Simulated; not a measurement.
# Ta3H8: properties of a relaxed candidate

Aim: for this structure of Ta3H8, compute bands, density of states and charges, tighten the relaxation, test it by its phonons and repeat the electronic structure at other levels of theory.

Computed with an electronic-structure code (DFT PBE, scalar-relativistic, plane waves, PAW, unless a step names another level, unless a step's input says otherwise).

**1. The system as given**

The structure is cubic, space group Pm-3m (No. 221). The conventional cell has a = 4.398 Å, b = 4.398 Å, c = 4.398 Å, α = 90.00°, β = 90.00°, γ = 90.00°. Around Ta (site symmetry 4/mmm) lie 8 H at 1.95 Å. H (site symmetry 3m) is surrounded by 3 Ta at 1.95 Å.

Coordinates:

```
Ta H
1.0
     4.39753    0.00000    0.00000
     0.00000    4.39753    0.00000
     0.00000    0.00000    4.39753
Ta H
3 8
Direct
  0.50000 0.00000 0.00000
  0.00000 0.50000 0.00000
  0.00000 0.00000 0.50000
  0.73282 0.73282 0.73282
  0.26718 0.26718 0.73282
  0.26718 0.73282 0.26718
  0.73282 0.26718 0.26718
  0.73282 0.73282 0.26718
  0.26718 0.26718 0.26718
  0.73282 0.26718 0.73282
  0.26718 0.73282 0.73282
```

The cell was relaxed beforehand at this level, from a generated guess; it is a trial structure. At a tolerance of 0.05 Å it has space group Pm-3m (No. 221); it has 7.73 Å³/atom, an uncorrected energy of -0.10 eV/atom over the elements.

**2. Bands, states and charges**

File input.yaml:

```yaml
crystal:
  lattice:
    - [4.397528, 0.0, 0.0]
    - [0.0, 4.397528, 0.0]
    - [0.0, 0.0, 4.397528]
  atoms:
    - { symbol: Ta, position: [0.5, 0.0, 0.0] }
    - { symbol: Ta, position: [0.0, 0.5, 0.0] }
    - { symbol: Ta, position: [0.0, 0.0, 0.5] }
    - { symbol: H, position: [0.732821, 0.732821, 0.732821] }
    - { symbol: H, position: [0.267179, 0.267179, 0.732821] }
    - { symbol: H, position: [0.267179, 0.732821, 0.267179] }
    - { symbol: H, position: [0.732821, 0.267179, 0.267179] }
    - { symbol: H, position: [0.732821, 0.732821, 0.267179] }
    - { symbol: H, position: [0.267179, 0.267179, 0.267179] }
    - { symbol: H, position: [0.732821, 0.267179, 0.732821] }
    - { symbol: H, position: [0.267179, 0.732821, 0.732821] }
basis:
  ecutwfc: 420
kpoints:
  mp_grid: { grid: [8, 8, 8] }
  band_path:
    path:
      - [[0.0, 0.0, 0.0], [0.0, 0.5, 0.0], [0.5, 0.5, 0.0], [0.0, 0.0, 0.0], [0.5, 0.5, 0.5], [0.0, 0.5, 0.0]]
      - [[0.5, 0.5, 0.5], [0.5, 0.5, 0.0]]
    npoints: 10
hamiltonian:
  xc: pbe
scf:
  occupations: { method: gaussian, width: 0.1 }
  n_extra_bands: 27
output:
  forces: true
  stress: true
  eigenvalues: true
  populations: true
  dos: { projected: true, de: 0.02, nscf_kmesh: { grid: [10, 10, 10] } }
  bader: false
  write_density: true
  write_potential: true
  elf: true
  volumetric_format: npy
```

Command:

```
> dft run input.yaml --threads 4 --pin off --max-ram 8192MiB --backend cpu --events-out ev --progress --plain --runs-dir out
```

The log of the run:

```text
Warning: RAYON_NUM_THREADS=4 ignored (pool sized by the plan → 4); use --threads N
scf.n_extra_bands = 27 over 24 filled bands (N_el = 47.0): the run solves 51 bands
Engine: dft, x86_64-unknown-linux-gnu
Pseudopotentials: kind: paw
Pseudopotential: Ta, paw, valence charge 13, recommended cutoff 420 eV (normal), Ta.paw
Pseudopotential: H, paw, valence charge 1, recommended cutoff 420 eV (normal), H.paw
Functional definition: PBE
  parameter kappa = 0.804
  parameter beta = 0.06672455060314922
  exchange = pbe_x(kappa = kappa, mu = beta*pi^2/3)
  correlation = pbe_c(beta = beta)
Crystal: 11 atoms, lattice volume = 85.041 Å³
Basis set: ecut = 420 eV, 1647 PW (Γ), exchange–correlation on 60×60×60 points (8 copies of the dense FFT grid, shifted against one another)
Bands: 51, of which v1, the nominal top of the filled ones, is band 24 counted from 1 (23 counted from 0)
Symmetry: 48 space group operations
Space group: Pm-3m (ITA 221), of the structure as read, at distance tolerance 4.4e-5 Å
k-points: 35 of 512
Non-local potential: Ta, projectors of the file, l = 0: 3, l = 1: 2, l = 2: 2, l = 3: 1
Non-local potential: H, projectors of the file, l = 0: 2, l = 1: 1
PAW form: soft (Blöchl's): semilocal exchange-correlation on the pseudo side does not see the compensation charge
PAW one-centre angular grid: Ta, 590 points (default); XC on 64 Gauss nodes
PAW one-centre angular grid: H, 110 points (default); XC on 64 Gauss nodes
Initial density: superposition of atomic densities (neutral atoms: chi_scale 0, normalization atom), corrected by the library's trained network
Initial wavefunctions: pseudopotential atomic-orbital guess
Functional: x = pbe(κ = 0.804, μ = 0.2195149727645171), c = pbe(β = 0.06672455060314922)
SCF iter   1: F=—  HF=-29924.881195 eV  |F-HF|=—  |Δ(HF+E_count)|=         —  Δρ=7.98e-3  dr2=3.08e-2  ethr=1.77e-3  ⟨swp⟩=5.2  Hψ=7695  notcnv=0  defer=324
preconditioner: auto → Kerker (q_TF=auto, 2.472 Å⁻¹)  [metal: Δε(μ)=0.036 eV  Ē_g=13.701 eV  σ=0.100 eV  W_gap=0.20  n_scr=18 (ndim 8)  ℏωp=19.3 eV  f_vac=0.005  D(μ)=4.38/eV (n_scr^D=32)]
SCF iter   2: F=—  HF=-29924.880718 eV  |F-HF|=—  |Δ(HF+E_count)|=   4.77e-4  Δρ=4.75e-3  dr2=1.24e-2  ethr=6.56e-5  ⟨swp⟩=1.0  Hψ=2065  notcnv=0  defer=407
SCF iter   3: F=—  HF=-29924.879757 eV  |F-HF|=—  |Δ(HF+E_count)|=   9.61e-4  Δρ=4.85e-4  dr2=1.99e-4  ethr=2.64e-5  ⟨swp⟩=2.1  Hψ=1432  notcnv=0  defer=407
SCF iter   4: F=—  HF=-29924.879783 eV  |F-HF|=—  |Δ(HF+E_count)|=   2.57e-5  Δρ=1.17e-4  dr2=1.34e-5  ethr=4.23e-7  ⟨swp⟩=2.1  Hψ=1499  notcnv=0  defer=407
SCF iter   5: F=—  HF=-29924.879849 eV  |F-HF|=—  |Δ(HF+E_count)|=   6.60e-5  Δρ=3.15e-5  dr2=9.58e-7  ethr=2.86e-8  ⟨swp⟩=2.0  Hψ=1412  notcnv=0  defer=407
SCF iter   6: F=-29924.879850 eV  HF=-29924.879850 eV  |F-HF|=5.43e-8  |Δ(HF+E_count)|=   1.35e-6  Δρ=7.11e-6  dr2=9.72e-8  ethr=2.13e-10  ⟨swp⟩=17.5  Hψ=13575  notcnv=0
SCF 1 converged in 6 iterations: F = -29924.879850 eV  dr2 = 9.72e-8
NSCF: frozen V_eff on 62 k-points
NSCF: frozen V_eff on 56 k-points
SCF converged after 6 iterations
Free energy (F): -29924.879850 eV
Harris-Foulkes:  -29924.879850 eV  (|F-HF|=5.43e-8)
Internal energy: -29924.858376 eV  (E = F + TS)
E sigma→0 (E₀):  -29924.869113 eV
Entropy (-TS):   -0.021475 eV (-1.952 meV/atom)
Fermi energy:    13.368317 eV
--- Per-component energies (eV) ---
  E_band       = -539.466162
  E_kinetic    = 1211.379084
  E_local      = -2495.826930  (includes V_loc(G=0)·N_el)
  E_nonlocal   = 53.995227
  E_hartree    = 872.469741
  E_xc         = -729.766416
  E_vxc        = -708.580092  (∫ρ·V_xc dr)
  E_paw        = -25194.530024  (= ΣΔE_a)
  E_vpaw       = -345.354517  (= ΣTr[D̂ρ^β])
  E_aug_tail   = -0.009917  (compensation charges beyond the density's cutoff)
  E_ewald      = -3642.569141
  E_smearing   = -0.021475  (= −TS)
  E_closure    = 0.000000  (closes the sum)
  Σ components = -29924.879850   (vs F -29924.879850, Δ=0.00e0)
--- Forces (eV/Å), atoms counted from 1 ---
  atom   1  Ta     0.00000000    -0.00000000     0.00000000
  atom   2  Ta     0.00000000    -0.00000000     0.00000000
  atom   3  Ta     0.00000000     0.00000000    -0.00000000
  atom   4  H      0.00037142     0.00037142     0.00037142
  atom   5  H     -0.00037142    -0.00037142     0.00037142
  atom   6  H     -0.00037142     0.00037142    -0.00037142
  atom   7  H      0.00037142    -0.00037142    -0.00037142
  atom   8  H      0.00037142     0.00037142    -0.00037142
  atom   9  H     -0.00037142    -0.00037142    -0.00037142
  atom  10  H      0.00037142    -0.00037142     0.00037142
  atom  11  H     -0.00037142     0.00037142     0.00037142
  max |Σ_I F_I| component: 4.34e-19 eV/Å
--- Stress (GPa, compression-positive) ---
       -0.028928       0.000000       0.000000
        0.000000      -0.028928       0.000000
        0.000000       0.000000      -0.028928
  P = ⅓ Tr σ = -0.0289 GPa (-0.289 kbar)
--- Band table (eV; the first three rows and the last of 35) ---
  k-point 0: bands = ["-55.4005", "-55.3459", "-55.3459", "-22.2169", "-22.2169", "-22.2169", "-21.8407", "-21.8407", "-21.8407", "-21.6952", "-21.6952", "-21.6952", "1.6888", "6.4202", "6.4202", "6.4202", "8.2647", "8.2647", "8.2647", "8.2751", "9.7109", "9.7109", "13.3143", "13.3143", "13.3143", "13.5126", "15.9210", "15.9210", "17.2526", "17.4233", "17.4233", "17.4233", "20.4579", "20.6822", "20.6822", "20.6822", "20.9572", "20.9572", "21.8395", "21.8395", "21.8395", "23.4217", "23.4217", "23.4217", "27.2252", "28.6208", "28.6208", "28.6208", "28.9318", "28.9318", "29.8085"]
  k-point 1: bands = ["-55.3987", "-55.3478", "-55.3459", "-22.2054", "-22.2054", "-22.1990", "-21.8454", "-21.8454", "-21.8418", "-21.7172", "-21.7029", "-21.7029", "1.8435", "6.4421", "6.4421", "6.5195", "7.4852", "8.2252", "8.2252", "8.5573", "9.8845", "10.2078", "11.9285", "13.4074", "13.4074", "15.0360", "15.5952", "15.9091", "16.8847", "17.1457", "17.1457", "17.4246", "19.2593", "20.6014", "20.8342", "20.8342", "20.9363", "21.6681", "21.6681", "22.0479", "22.3891", "23.2158", "24.0373", "24.0373", "26.1901", "28.6816", "28.7374", "28.7374", "29.5756", "29.7748", "30.1637"]
  k-point 2: bands = ["-55.3935", "-55.3529", "-55.3459", "-22.1745", "-22.1745", "-22.1472", "-21.8607", "-21.8607", "-21.8443", "-21.7787", "-21.7204", "-21.7204", "2.2960", "6.3437", "6.4962", "6.4962", "6.8077", "8.1354", "8.1354", "8.9331", "10.3847", "10.6341", "10.9826", "13.6105", "13.6105", "14.7166", "15.5854", "16.2049", "16.7128", "16.7128", "16.7362", "17.4279", "18.1857", "20.1948", "20.1948", "20.2371", "21.8257", "22.1494", "22.5740", "22.5740", "22.5922", "23.6755", "25.1860", "25.1860", "25.3233", "28.1896", "28.9440", "28.9440", "30.4341", "31.1964", "31.2408"]
  k-point 34: bands = ["-55.3639", "-55.3639", "-55.3639", "-22.4041", "-22.1250", "-22.1250", "-22.1250", "-21.7455", "-21.7455", "-21.6783", "-21.6783", "-21.6783", "4.5951", "5.0848", "5.0848", "5.0848", "8.1442", "8.1442", "8.1442", "8.8922", "12.1357", "12.1357", "12.1357", "13.4486", "13.4486", "13.4486", "14.4882", "14.4882", "17.0605", "17.0605", "17.0605", "18.4822", "19.1099", "19.1099", "19.1099", "19.4734", "20.1837", "20.1837", "20.1837", "25.1628", "25.1628", "25.1628", "26.0806", "26.0806", "26.0806", "26.8676", "26.8676", "27.8747", "28.7958", "28.7958", "28.7958"]
--- Löwdin populations: 11 sites ---
  site symbol       q [e]
     0     Ta     12.5600
     1     Ta     12.5600
     2     Ta     12.5600
     3      H      1.1361
     4      H      1.1361
     5      H      1.1361
     6      H      1.1361
     7      H      1.1361
     8      H      1.1361
     9      H      1.1361
    10      H      1.1361
  spilling = 0.004916 (of n_electrons = 47.000000)
```

Run time: 5.5 s. Hardware: 4 threads of Intel Xeon Platinum 8375C at 2.90GHz (Ice Lake), shared host; peak memory 0.54 GiB.

Per atom:

```csv
atom,Löwdin electrons
Ta1,12.56
Ta2,12.56
Ta3,12.56
H4,1.14
H5,1.14
H6,1.14
H7,1.14
H8,1.14
H9,1.14
H10,1.14
H11,1.14
```

The Löwdin counts miss 0.23 of the 47 electrons, which the atomic orbitals do not span, so they are no charges.

From bands.tsv, the levels nearest the Fermi level at the path's corners, in eV from the Fermi level:

| point | band 21 | band 22 | band 23 | band 24 | band 25 | band 26 | band 27 | band 28 |
| --- | --- | --- | --- | --- | --- | --- | --- | --- |
| Γ | -3.66 | -3.66 | -0.05 | -0.05 | -0.05 | 0.14 | 2.55 | 2.55 |
| X | -3.74 | -1.76 | -1.25 | -0.34 | 0.43 | 0.44 | 0.44 | 2.75 |
| M | -2.05 | -2.05 | -1.20 | 0.31 | 0.31 | 0.36 | 1.03 | 1.07 |
| Γ | -3.66 | -3.66 | -0.05 | -0.05 | -0.05 | 0.14 | 2.55 | 2.55 |
| R | -1.23 | -1.23 | -1.23 | 0.08 | 0.08 | 0.08 | 1.12 | 1.12 |
| X | -3.74 | -1.76 | -1.25 | -0.34 | 0.43 | 0.44 | 0.44 | 2.75 |
| R | -1.23 | -1.23 | -1.23 | 0.08 | 0.08 | 0.08 | 1.12 | 1.12 |
| M | -2.05 | -2.05 | -1.20 | 0.31 | 0.31 | 0.36 | 1.03 | 1.07 |

States per cell in windows of 1 eV, from dos.tsv and pdos.tsv (zero at the Fermi level):

| from | to | total | Ta 6s | Ta 5d | H 1s |
| --- | --- | --- | --- | --- | --- |
| -8 | -7 | 2.41 | 0.22 | 0.93 | 1.19 |
| -7 | -6 | 3.70 | 0.15 | 1.66 | 1.80 |
| -6 | -5 | 4.31 | 0.07 | 1.66 | 2.43 |
| -5 | -4 | 1.85 | 0.01 | 0.87 | 0.91 |
| -4 | -3 | 1.08 | 0.02 | 0.84 | 0.21 |
| -3 | -2 | 1.92 | 0.03 | 1.65 | 0.20 |
| -2 | -1 | 2.92 | 0.01 | 2.69 | 0.15 |
| -1 | 0 | 1.27 | 0.01 | 1.20 | 0.04 |
| 0 | 1 | 4.77 | 0.08 | 4.47 | 0.14 |
| 1 | 2 | 3.86 | 0.06 | 3.49 | 0.15 |
| 2 | 3 | 1.82 | 0.01 | 1.57 | 0.17 |
| 3 | 4 | 3.01 | 0.10 | 2.31 | 0.43 |
| 4 | 5 | 3.55 | 0.48 | 1.89 | 0.77 |
| 5 | 6 | 3.02 | 0.61 | 1.13 | 0.78 |

A further 28 or so states lie below the table's range.

Density in a lattice plane of the grid's cell (edges 4.40 and 4.40 Å, at 0.267 of the third edge), which holds H.

Ten even steps from ' ' (0.05 e/Å³) to '@' (1.52 e/Å³):
```
::::::......................................::::
::::....::::::::..................::::::::....::
......::::------::::..........::::------::::....
......::--++****==::....  ....::==****++--::....
......::==##@@@@++--..      ..--++@@@@##==::....
......::==**%%%%++::..      ..::++%%%%**==::....
......::::--====::..          ..::====--::::....
..........::::....              ....::::........
..............                      ............
..........                              ........
..............                      ............
..........::::....              ....::::........
......::::--====::..          ..::====--::::....
......::==**%%%%++::..      ..::++%%%%**==::....
......::==##@@@@++--..      ..--++@@@@##==::....
......::--++****==::....  ....::==****++--::....
......::::------::::..........::::------::::....
::::....::::::::..................::::::::....::
::::::......................................::::
----::......................................::--
```
Columns run along the first of these edges and rows up along the second, over one cell in 24 and 20 even steps from the bottom left corner. Atoms in the plane (fractional): H at (0.27, 0.73), H at (0.73, 0.27), H at (0.27, 0.27), H at (0.73, 0.73).

ELF in the same plane.

Ten even steps from '0' (0.04) to '9' (1.00):
```
211112333211111233321111
111134554321112345543111
112367887531113578876321
123689999741114799998632
234799999862126899999743
234799999862126899999743
223579999851015899997532
222346776520002567764322
211112232100000123221111
211111110000000001111111
211112232100000123221111
222346776520002567764322
223579999851015899997532
234799999862126899999743
234799999862126899999743
123689999741114799998632
112367887531113578876321
111134554321112345543111
211112333211111233321111
221112222222222222221112
```
Columns run along the first of these edges and rows up along the second, over one cell in 24 and 20 even steps from the bottom left corner. Atoms in the plane (fractional): H at (0.27, 0.73), H at (0.73, 0.27), H at (0.27, 0.27), H at (0.73, 0.73).

Both are smooth fields of the valence electrons: close to the nuclei they are not physical.

Outside the cores ELF peaks at 1.00 at H.

**3. Changed: dispersion d3bj**

Changes to input.yaml since step 2:

```diff
@@ -21,22 +21,10 @@
   mp_grid: { grid: [8, 8, 8] }
-  band_path:
-    path:
-      - [[0.0, 0.0, 0.0], [0.0, 0.5, 0.0], [0.5, 0.5, 0.0], [0.0, 0.0, 0.0], [0.5, 0.5, 0.5], [0.0, 0.5, 0.0]]
-      - [[0.5, 0.5, 0.5], [0.5, 0.5, 0.0]]
-    npoints: 10
 hamiltonian:
   xc: pbe
+  dispersion: d3bj
 scf:
   occupations: { method: gaussian, width: 0.1 }
-  n_extra_bands: 27
 output:
   forces: true
+  eigenvalues: true
   stress: true
-  eigenvalues: true
-  populations: true
-  dos: { projected: true, de: 0.02, nscf_kmesh: { grid: [10, 10, 10] } }
-  bader: false
-  write_density: true
-  write_potential: true
-  elf: true
-  volumetric_format: npy
```

Command:

```
> dft run input.yaml --threads 4 --pin off --max-ram 8192MiB --backend cpu --events-out ev --progress --plain --runs-dir out
```

The log of the run (excerpt; [...] marks lines left out):

```text
Warning: RAYON_NUM_THREADS=4 ignored (pool sized by the plan → 4); use --threads N
[...]
[... 4 set-up lines as earlier in the session ...]
[...]
Crystal: 11 atoms, lattice volume = 85.041 Å³
[...]
  atom   5  H      0.00240983     0.00240983    -0.00240983
  atom   6  H      0.00240983    -0.00240983     0.00240983
  atom   7  H     -0.00240983     0.00240983     0.00240983
  atom   8  H     -0.00240983    -0.00240983     0.00240983
[...]
--- Stress (GPa, compression-positive) ---
       -4.902380       0.000000       0.000000
        0.000000      -4.902380       0.000000
        0.000000       0.000000      -4.902380
  P = ⅓ Tr σ = -4.9024 GPa (-49.024 kbar)
--- Band table (eV; the first three rows and the last of 35) ---
[...]
```

Run time: 1.3 s. Hardware: 4 threads of Intel Xeon Platinum 8375C at 2.90GHz (Ice Lake), shared host; peak memory 0.48 GiB.

```csv
run,ending,energy change,pressure (GPa),gap (eV),force (eV/Å),cycles,time
step 2,converged,0,0.0,0.00,0.00,6,5.5 s
variant,converged,-225.8 meV/atom (offset of the dispersion model),-4.9,0.00,0.00,7,1.3 s
```

Changing the dispersion term moves the energy by -225.8 meV/atom, and the pressure goes from 0.0 to -4.9 GPa. The dispersion term adds attraction between atoms and pulls the pressure down.

[end of part 1 of 4]
